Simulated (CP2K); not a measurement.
# CH7BOSi (SMILES OCB[SiH3]): GFN1-xTB

Aim: the energy change on altering one bond length of CH7BOSi at GFN1-xTB, from 2 runs. 

Program for the calculation: CP2K 2026.2.

2 further runs of the same task are left out: 2 set aside as unsound or not needed.

## Step 1: Starting point

The species is CH7BOSi (11 atoms), meant as a singlet with charge 0. As SMILES, `OCB[SiH3]`. The coordinates come from a GFN2-xTB relaxation. This is one conformer, not always the lowest.

Bond lengths: O1–C2 1.423 Å, C2–B3 1.574 Å, B3–Si4 1.957 Å, O1–H5 0.963 Å, C2–H6 1.105 Å, C2–H7 1.104 Å, B3–H8 1.170 Å, Si4–H9 1.474 Å, Si4–H10 1.472 Å, Si4–H11 1.471 Å. Some angles: O1–C2–B3 114.2°, C2–B3–Si4 119.4°, O1–C2–H6 109.6°, O1–C2–H7 109.6°, B3–C2–H6 109.1°, B3–C2–H7 109.2°, C2–O1–H5 109.6°, C2–B3–H8 117.6°, Si4–B3–H8 123.0°, B3–Si4–H9 115.1°.

## Step 2: A single-point energy at GFN1-xTB

Contents of calc.inp:

```
&global
  project calc
  run_type ENERGY
  print_level MEDIUM
&end global

&force_eval
  method Quickstep
  &dft
    charge 0
    multiplicity 1
    &qs
      method XTB
      eps_default 1.0E-10
      &xtb
        gfn_type 1
        check_atomic_charges F
      &end xtb
    &end qs
    &poisson
      periodic NONE
      poisson_solver ANALYTIC
    &end poisson
    &scf
      scf_guess ATOMIC
      eps_scf 1.0E-07
      max_scf 100
      added_mos 4
      &diagonalization
        algorithm STANDARD
      &end diagonalization
      &mixing
        method BROYDEN_MIXING
        alpha 0.4
        nbuffer 8
      &end mixing
      &smear ON
        method FERMI_DIRAC
        electronic_temperature [K] 300
      &end smear
    &end scf
    &print
      &moments
        periodic F
        reference COM
        max_moment 1
      &end moments
      &mo ON
        energies T
        occupation_numbers T
        ndigits 6
        &each
          qs_scf 0
        &end each
        add_last NUMERIC
      &end mo
      &hirshfeld OFF
      &end hirshfeld
    &end print
  &end dft
  &subsys
    &cell
      abc [angstrom] 13.1 15.7 13.9
      periodic NONE
    &end cell
    &coord
      O     -0.691860     1.935900    -1.384770
      C     -0.347690     1.125210    -0.267700
      B      0.001180    -0.365080    -0.635650
      Si     0.534470    -1.606070     0.780830
      H     -0.890150     2.829800    -1.085590
      H     -1.174720     1.133200     0.464340
      H      0.505570     1.576840     0.268770
      H     -0.060470    -0.673800    -1.762840
      H      0.327400    -1.112450     2.153710
      H      1.965670    -1.946460     0.724560
      H     -0.169390    -2.897100     0.744340
    &end coord
    &topology
      &center_coordinates
      &end center_coordinates
    &end topology
  &end subsys
&end force_eval
```

Launch:

```
$ OMP_NUM_THREADS=1 cp2k.psmp calc.inp > calc.out
```

Standard output:

```text
CP2K| version string:                                       CP2K version 2026.2
[...]
 GLOBAL| Method name                                                        CP2K
[...]
 GLOBAL| Run type                                                         ENERGY
[...]
                             - Atoms:                                         11
[...]
                             - Spherical basis functions:                     35
[...]
 Number of electrons:                                                         24
[...]
     1 NoMix/Diag. 0.40E+00    0.0     0.78845653       -13.7250460063 -1.37E+01
[...]
    48 Broy./Diag. 0.40E+00    0.0     0.00000005       -13.8076169804  8.73E-08
  *** SCF run converged in    48 steps ***
[...]
  Fermi energy:                                                -0.35924484064327
[...]
 TB_DIPOLE| Moment [Debye]         -0.18898012       1.15849237       1.14464924
 TB_DIPOLE| Derivative [a.u.]       0.00000000       0.00000000       0.00000000
[...]
 ENERGY| Total FORCE_EVAL ( QS ) energy [hartree]            -13.807616980353451
[...]
```

It took 1.1 s on 1 thread of Intel Xeon 6975P-C (Granite Rapids), shared host; peak memory 0.19 GiB.

## Step 3: The distorted shape

Contents of gas.inp:

```
&GLOBAL
   PROJECT_NAME gas
   RUN_TYPE ENERGY
   PRINT_LEVEL MEDIUM
&END
&FORCE_EVAL
   METHOD QS
   &DFT
      &QS
         METHOD XTB
         EPS_DEFAULT 1.0E-10
         &XTB
            GFN_TYPE 1
            CHECK_ATOMIC_CHARGES F
         &END
      &END
      ! no periodic images
      &POISSON
         PERIODIC NONE
         POISSON_SOLVER ANALYTIC
      &END
      ! SCF settings
      &SCF
         SCF_GUESS ATOMIC
         EPS_SCF 1.0E-07
         MAX_SCF 100
         ADDED_MOS 4
         &DIAGONALIZATION
            ALGORITHM STANDARD
         &END
         &MIXING
            METHOD BROYDEN_MIXING
            ALPHA 0.4
            NBUFFER 8
         &END
         &SMEAR ON
            METHOD FERMI_DIRAC
            ELECTRONIC_TEMPERATURE [K] 300
         &END
      &END
      ! extra output
      &PRINT
         &MOMENTS
            PERIODIC F
            REFERENCE COM
            MAX_MOMENT 1
         &END
         &MO ON
            ENERGIES T
            OCCUPATION_NUMBERS T
            NDIGITS 6
            &EACH
               QS_SCF 0
            &END
            ADD_LAST NUMERIC
         &END
         &HIRSHFELD OFF
         &END
      &END
   &END
   ! atoms, cell and kinds
   &SUBSYS
      &CELL
         ABC 13.1 15.7 14.3
         PERIODIC NONE
      &END
      &COORD
         O     -0.670285     2.043941    -0.990294
         C     -0.326115     1.233251     0.126776
         B      0.022755    -0.257039    -0.241174
         Si     0.556045    -1.498029     1.175306
         H     -0.868575     2.937841    -0.691114
         H     -1.153145     1.241241     0.858816
         H      0.527145     1.684881     0.663246
         H     -0.060470    -0.673800    -1.762840
         H      0.348975    -1.004409     2.548186
         H      1.987245    -1.838419     1.119036
         H     -0.147815    -2.789059     1.138816
      &END
      &TOPOLOGY
         &CENTER_COORDINATES
         &END
      &END
   &END
&END
```

Launch:

```
$ OMP_NUM_THREADS=1 cp2k.psmp gas.inp > gas.out
```

Standard output:

```text
CP2K| version string:                                       CP2K version 2026.2
[...]
 GLOBAL| Method name                                                        CP2K
[...]
 GLOBAL| Run type                                                         ENERGY
[...]
                             - Atoms:                                         11
[...]
                             - Spherical basis functions:                     35
[...]
 Number of electrons:                                                         24
[...]
     1 NoMix/Diag. 0.40E+00    0.0     1.31568908       -13.6845144468 -1.37E+01
[...]
    47 Broy./Diag. 0.40E+00    0.0     0.00000005       -13.7779193134 -1.71E-08
  *** SCF run converged in    47 steps ***
[...]
  Fermi energy:                                                -0.36076210094306
[...]
 TB_DIPOLE| Moment [Debye]         -0.17007351       1.28819763       1.55965547
 TB_DIPOLE| Derivative [a.u.]       0.00000000       0.00000000       0.00000000
[...]
 ENERGY| Total FORCE_EVAL ( QS ) energy [hartree]            -13.777919313436131
[...]
```

Run time: 1 s. Hardware: 1 thread of Intel Xeon 6975P-C (Granite Rapids), shared host; peak memory 0.19 GiB.

## Step 4: Outcome

Level: GFN1-xTB.

| quantity | value |
| --- | --- |
| first shape: total energy | -13.80762 Eh |
| first shape: dipole moment (from atomic charges alone) | 1.64 D |
| first shape: HOMO energy | -11.79 eV |
| first shape: LUMO energy | -8.88 eV |
| first shape: HOMO–LUMO gap | 2.91 eV |
| first shape: dispersion energy | -7.93 kJ/mol |
| distorted shape: total energy | -13.77792 Eh |
| distorted shape: dipole moment (from atomic charges alone) | 2.03 D |
| distorted shape: HOMO energy | -11.73 eV |
| distorted shape: LUMO energy | -8.92 eV |
| distorted shape: HOMO–LUMO gap | 2.81 eV |
| distorted shape: dispersion energy | -8.91 kJ/mol |
| energy change with the B3–H8 bond stretched from 1.170 to 1.580 Å | 0.808 eV |

In words: With the B3–H8 bond stretched from 1.170 to 1.580 Å the energy rises by 0.81 eV (78.0 kJ/mol). The first shape isn't relaxed at this level, so the change isn't measured from a minimum. The dipole (first shape) comes from point charges on the atoms alone, without atomic dipoles, so it is partial. The dipole (distorted shape) comes from point charges on the atoms alone, without atomic dipoles, so it is partial.
